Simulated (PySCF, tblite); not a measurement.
# C3H8BrFSi: geometry, infrared bands and NMR shifts

Wanted: the infrared bands and NMR shifts of C3H8BrFSi (`C[C@](F)(Br)C[SiH3]`), by calculation.

Computed with tblite 0.8.0 and PySCF 2.14.0, with density-fitted response routines of our own, on a single molecule in the gas phase. Atoms count from 0, in the outputs and in this text.

## 1. Starting geometry

14 atoms, charge 0, multiplicity 1; geometry from: force field or distance geometry start.

Bonds of the start (Å): C0–C1 1.52, C1–F2 1.35, C1–Br3 1.97, C1–C4 1.54, C4–Si5 1.86, C0–H6 1.09, C0–H7 1.10, C0–H8 1.09, C4–H9 1.10, C4–H10 1.10, Si5–H11 1.49, Si5–H12 1.47, Si5–H13 1.49.

## 2. Geometry optimisation with GFN2-xTB

The job: settings as JSON, then the geometry in Å.

```
{"job": {"kind": "relax", "xc": "GFN2-xTB", "basis": "xTB"}, "charge": 0, "multiplicity": 1}
C     -1.549600     0.696500     0.244000
C     -0.759400    -0.145400    -0.740000
F     -0.325600     0.631100    -1.754100
Br    -1.982800    -1.497200    -1.485500
C      0.437300    -0.892100    -0.123700
Si     1.835200     0.163400     0.490100
H     -1.907600     0.118400     1.099000
H     -2.427700     1.141300    -0.244500
H     -0.964600     1.540600     0.617600
H      0.097900    -1.542800     0.689700
H      0.867600    -1.551800    -0.896100
H      1.353200     1.042900     1.586500
H      2.409900     0.999200    -0.580500
H      2.915600    -0.704600     1.040700
```

Command:

```sh
OMP_NUM_THREADS=1 python probes_run.py task.json out
```

This one command runs all jobs of the session in turn.

Log:

```text
step      E/eV     max force
  0    -572.77765    1.812
  1    -572.85236    0.654
  2    -572.87083    0.367
  3    -572.88076    0.291
  4    -572.88574    0.169
  5    -572.88832    0.115
  6    -572.88985    0.139
  7    -572.89112    0.112
  8    -572.89208    0.097
  9    -572.89285    0.091
 10    -572.89357    0.078
 11    -572.89433    0.088
 12    -572.89508    0.081
 13    -572.89575    0.061
 14    -572.89629    0.058
 15    -572.89681    0.076
 16    -572.89730    0.086
 17    -572.89767    0.055
 18    -572.89789    0.035
 19    -572.89803    0.030
 20    -572.89819    0.046
 21    -572.89836    0.050
 22    -572.89855    0.033
 23    -572.89875    0.039
 24    -572.89897    0.042
 25    -572.89922    0.045
 26    -572.89946    0.035
 27    -572.89963    0.029
 28    -572.89977    0.030
 29    -572.89991    0.040
 30    -572.90009    0.043
 31    -572.90025    0.034
 32    -572.90036    0.026
 33    -572.90044    0.025
 34    -572.90053    0.031
 35    -572.90064    0.032
 36    -572.90074    0.022
 37    -572.90083    0.027
 38    -572.90091    0.030
 39    -572.90102    0.034
 40    -572.90116    0.037
 41    -572.90130    0.030
 42    -572.90141    0.031
 43    -572.90152    0.033
 44    -572.90165    0.035
 45    -572.90184    0.041
 46    -572.90206    0.047
 47    -572.90227    0.054
 48    -572.90246    0.052
 49    -572.90268    0.043
 50    -572.90291    0.038
 51    -572.90307    0.029
 52    -572.90317    0.025
 53    -572.90326    0.030
 54    -572.90337    0.037
 55    -572.90348    0.029
 56    -572.90355    0.018
 57    -572.90359    0.015
 58    -572.90364    0.019
 59    -572.90370    0.020
 60    -572.90374    0.015
 61    -572.90377    0.012
 62    -572.90378    0.014
 63    -572.90381    0.016
 64    -572.90384    0.019
 65    -572.90388    0.015
 66    -572.90389    0.012
 67    -572.90391    0.012
 68    -572.90393    0.016
 69    -572.90397    0.021
 70    -572.90401    0.018
 71    -572.90404    0.019
 72    -572.90407    0.018
 73    -572.90411    0.019
 74    -572.90417    0.028
 75    -572.90425    0.028
 76    -572.90433    0.023
 77    -572.90439    0.020
 78    -572.90444    0.023
 79    -572.90452    0.031
 80    -572.90463    0.034
 81    -572.90478    0.033
 82    -572.90493    0.025
 83    -572.90505    0.024
 84    -572.90514    0.029
 85    -572.90521    0.017
 86    -572.90524    0.018
 87    -572.90527    0.014
 88    -572.90530    0.015
 89    -572.90538    0.015
 90    -572.90541    0.011
 91    -572.90543    0.008
```

Relaxation path: (not every step is listed)

```tsv
step	energy from step 0 (eV)	largest force (eV/Å)
0	0.0000	1.8124
1	-0.0747	0.6541
2	-0.0932	0.3671
3	-0.1031	0.2906
4	-0.1081	0.1692
5	-0.1107	0.1146
6	-0.1122	0.1394
7	-0.1135	0.1121
8	-0.1144	0.0969
15	-0.1192	0.0757
22	-0.1209	0.0335
29	-0.1223	0.0404
36	-0.1231	0.0221
43	-0.1239	0.0328
50	-0.1253	0.0382
57	-0.1259	0.0146
64	-0.1262	0.0193
71	-0.1264	0.0188
78	-0.1268	0.0226
85	-0.1276	0.0171
86	-0.1276	0.0181
87	-0.1276	0.0143
88	-0.1277	0.0146
89	-0.1277	0.0150
90	-0.1278	0.0110
91	-0.1278	0.0081
```

Distances of close pairs at the start and the end, largest changes first:

```tsv
bond	before (Å)	after (Å)	change (Å)
C4–Si5	1.856	1.916	+0.060
C1–Br3	1.970	2.018	+0.049
C1–C4	1.539	1.504	-0.035
Si5–H13	1.491	1.461	-0.031
Si5–H11	1.486	1.466	-0.020
C1–F2	1.349	1.367	+0.018
Si5–H12	1.475	1.459	-0.015
C4–H10	1.103	1.092	-0.011
```

The end geometry stands in the next job.

## 3. Harmonic vibrations with GFN2-xTB

The job: settings as JSON, then the geometry in Å.

```
{"job": {"kind": "ir", "xc": "GFN2-xTB", "basis": "xTB"}, "charge": 0, "multiplicity": 1}
C     -1.487687     0.737051     0.202486
C     -0.729097    -0.193443    -0.716241
F     -0.291307     0.506247    -1.805403
Br    -2.046098    -1.523919    -1.470387
C      0.420902    -0.932777    -0.089116
Si     1.815672     0.219438     0.542883
H     -1.875983     0.185905     1.054590
H     -2.317434     1.198656    -0.329820
H     -0.818914     1.522026     0.552012
H      0.039115    -1.551577     0.722854
H      0.843168    -1.609303    -0.835125
H      1.369144     0.851846     1.787312
H      2.107756     1.227993    -0.470560
H      2.970085    -0.638615     0.797500
```

Log:

```text
mode    cm-1     km/mol
  1      64.9      0.66
  2     116.7      0.25
  3     150.1      0.42
  4     204.3      1.33
  5     221.0      2.09
  6     270.8     11.61
  7     277.7      1.33
  8     356.7      1.03
  9     425.1     14.92
 10     520.3     31.74
 11     525.8     26.83
 12     606.0     18.18
 13     732.2     14.47
 14     764.9     78.30
 15     778.0    228.14
 16     793.0    302.04
 17     799.5    246.12
 18     846.0     93.42
 19     966.0     30.42
 20    1041.9     66.22
 21    1062.2     77.86
 22    1200.8     56.40
 23    1227.8    106.76
 24    1256.2     71.95
 25    1398.0     30.87
 26    1455.4      1.65
 27    1464.4      1.97
 28    1474.8     10.75
 29    2256.7    263.09
 30    2299.8    262.38
 31    2315.6    248.19
 32    2979.8     14.71
 33    3001.1     10.02
 34    3023.3     12.54
 35    3036.7      8.37
 36    3053.1     11.03
```

Which atoms move in the most intense modes:

```tsv
cm⁻¹	km/mol	atoms
778	228.1	H11 50 %, H12 35 %
793	302.0	H11 26 %, H13 18 %, C4 13 %, H12 13 %
800	246.1	H13 25 %, H11 16 %, C4 16 %, H9 12 %
846	93.4	F2 25 %, C4 20 %, C1 15 %, C0 15 %
1228	106.8	C1 40 %, H9 29 %, C4 19 %
2257	263.1	H11 97 %
2300	262.4	H13 96 %
2316	248.2	H12 95 %
```

## 4. Nuclear shieldings: PBE0/pcSseg-1

Settings changed since step 3:

```diff
@@ -1,2 +1,2 @@
-{"job": {"kind": "ir", "xc": "GFN2-xTB", "basis": "xTB"}, "charge": 0, "multiplicity": 1}
+{"job": {"kind": "nmr", "xc": "PBE0", "basis": "pcSseg-1"}, "charge": 0, "multiplicity": 1}
 C     -1.487687     0.737051     0.202486
```

Level: GIAO PBE0/pcSseg-1 NMR shielding, non-relativistic, gas phase.

Log:

```text
coarse grid: 54360 points
cycle   1  E = -3081.5775460283  dE = -8.058e-01  |g| = 8.787e-01  |ddm| = 3.233e+00
cycle   2  E = -3081.5239739813  dE =  5.357e-02  |g| = 8.908e-01  |ddm| = 8.947e-01
cycle   3  E = -3081.6444557465  dE = -1.205e-01  |g| = 2.435e-01  |ddm| = 6.482e-01
cycle   4  E = -3081.6538989258  dE = -9.443e-03  |g| = 5.915e-02  |ddm| = 1.809e-01
cycle   5  E = -3081.6545504804  dE = -6.516e-04  |g| = 1.274e-02  |ddm| = 5.825e-02
cycle   6  E = -3081.6545931654  dE = -4.269e-05  |g| = 2.936e-03  |ddm| = 1.585e-02
cycle   7  E = -3081.6545950835  dE = -1.918e-06  |g| = 1.100e-03  |ddm| = 3.656e-03
final grid: 113208 points
cycle   8  E = -3081.6546003212  dE =  1.395e-07  |g| = 1.514e-03  |ddm| = 2.849e-03
cycle   9  E = -3081.6545998827  dE =  4.384e-07  |g| = 2.139e-03  |ddm| = 3.062e-03
cycle  10  E = -3081.6546007507  dE = -8.679e-07  |g| = 1.095e-04  |ddm| = 1.882e-03
cycle  11  E = -3081.6546007538  dE = -3.118e-09  |g| = 1.637e-05  |ddm| = 1.172e-04
cycle  12  E = -3081.6546007538  dE = -5.184e-11  |g| = 5.833e-06  |ddm| = 1.386e-05
converged SCF energy = -3081.6546007538

GIAO shielding tensors (ppm)
atom      isotropic    diamagn.    paramagn.     s11        s22        s33       span
  0 C      150.721     249.273     -98.552    131.163    140.562    180.438     49.275
  1 C       55.450     239.296    -183.846     32.931     46.533     86.886     53.955
  2 F      269.425     475.523    -206.098    200.842    263.455    343.977    143.135
  3 Br    1646.187    3122.839   -1476.652    920.118   1065.399   2953.044   2032.926
  4 C      152.846     253.144    -100.298    127.981    145.187    185.370     57.389
  5 Si     426.808     879.317    -452.509    410.673    412.286    457.465     46.792
  6 H       29.775      29.881      -0.106     26.705     28.044     34.577      7.872
  7 H       29.118      28.829       0.289     24.803     28.380     34.170      9.367
  8 H       29.805      30.709      -0.904     24.749     29.161     35.504     10.755
  9 H       29.751      30.974      -1.223     25.342     30.352     33.558      8.216
 10 H       29.183      30.377      -1.193     23.686     30.646     33.218      9.532
 11 H       27.781      28.992      -1.211     23.960     26.694     32.689      8.730
 12 H       27.684      28.840      -1.155     23.785     26.950     32.317      8.532
 13 H       27.950      28.404      -0.454     24.402     25.586     33.862      9.461
```

It took 27 s on 1 thread of Arm Neoverse V1, shared host; peak memory 0.84 GiB.

The references, computed at this level on geometries of the same kind, shield at (ppm): ¹H TMS 31.72, ¹³C TMS 186.9, ²⁹Si TMS 349.2, ¹⁹F CFCl3 170.9, ⁷⁹Br HBr 2622. Their shielding less the atom's gives the shift. The references are single molecules in the gas phase, so shifts against H2O, NH3, PH3, H3PO4 or CFCl3 are not on the usual liquid scales and can be off by tens of ppm. Atoms listed in one row are averaged.

```tsv
atoms	environment	σ (ppm)	δ (ppm)	δ scaled to CDCl3
C1	fully substituted sp3 carbon bonded to Br and F	55.5	131.5	111.6
C0	methyl carbon	150.7	36.2	33.4
C4	sp3 CH2 bonded to Si	152.8	34.1	31.3
H11, H12, H13	hydrogen on a silicon bonded to C	27.81	3.91	–
H10	hydrogen on an sp3 CH2 bonded to Si	29.18	2.53	2.49
H6, H7, H8	hydrogen on a methyl carbon	29.57	2.15	2.13
H9	hydrogen on an sp3 CH2 bonded to Si	29.75	1.97	1.96
F2	fluorine on an sp3 carbon	269.4	-98.5	–
Br3	bromine bonded to C	1646	976	–
Si5	silicon bonded to C, 3 H	426.8	-77.7	–
```

The scaled column applies a straight-line fit of computed shieldings to shifts measured in CDCl3, with any fitted terms for Cl, Br or S neighbours, and one for carbons that bear F (root-mean-square error 0.16 ppm for H, 1.9 ppm for C).

The run also stored atomic charges by several schemes (e):

```tsv
atoms	Mulliken	IAO	Hirshfeld	ESP fit
C0	-0.17	-0.43	-0.13	-0.54
C1	-0.01	0.32	0.14	0.06
F2	-0.28	-0.29	-0.09	-0.10
Br3	-0.14	-0.13	-0.09	-0.12
C4	-0.43	-0.55	-0.17	-0.31
Si5	0.48	0.60	0.32	0.49
```

Mayer bond orders: C0–C1 0.98, C1–F2 0.91, C1–Br3 0.99, C1–C4 0.99, C4–Si5 0.86.

## 5. Summary of results

| quantity | value |
| --- | --- |
| strongest single infrared mode (GFN2-xTB) | 793 cm⁻¹, 302 km/mol |
| zero-point energy (GFN2-xTB) | 61.4 kcal/mol |
| ¹³C shifts against TMS (PBE0/pcSseg-1) | 131.5, 36.2, 34.1 ppm |
| ¹H shifts against TMS (PBE0/pcSseg-1, means over atoms taken as alike) | 3.91, 2.53, 2.15, 1.97 ppm |
| ¹⁹F shifts against CFCl3 (PBE0/pcSseg-1) | -98.5 ppm |
| ⁷⁹Br shifts against HBr (PBE0/pcSseg-1) | 976 ppm |
| ²⁹Si shifts against TMS (PBE0/pcSseg-1) | -77.7 ppm |

Relaxing lowered the energy by 0.128 eV in 91 steps; the close pair that moved most is C4–Si5, from 1.856 to 1.916 Å. All 36 modes are real, so the xTB geometry is a minimum. The strongest single mode, at 793 cm⁻¹, is spread over several atoms, H11, H13, C4, H12 among them. Unscaled tight-binding wavenumbers are off by several per cent, some by more. Its intensities can rank the bands wrongly. C1 stands next to heavy halogen, whose spin-orbit shielding this run leaves out, so the computed shift lies too far downfield, most of all for carbon beside Br or I. The most deshielded carbon is C1 (fully substituted sp3 carbon bonded to Br and F), at 131.5 ppm: pulled downfield by the heteroatom. At PBE0/pcSseg-1: Shielding is most anisotropic at Br3 (span 2033 ppm, paramagnetic term -1477 ppm). Spin-orbit coupling is left out, which matters for shieldings and couplings at and beside the heavy atoms.
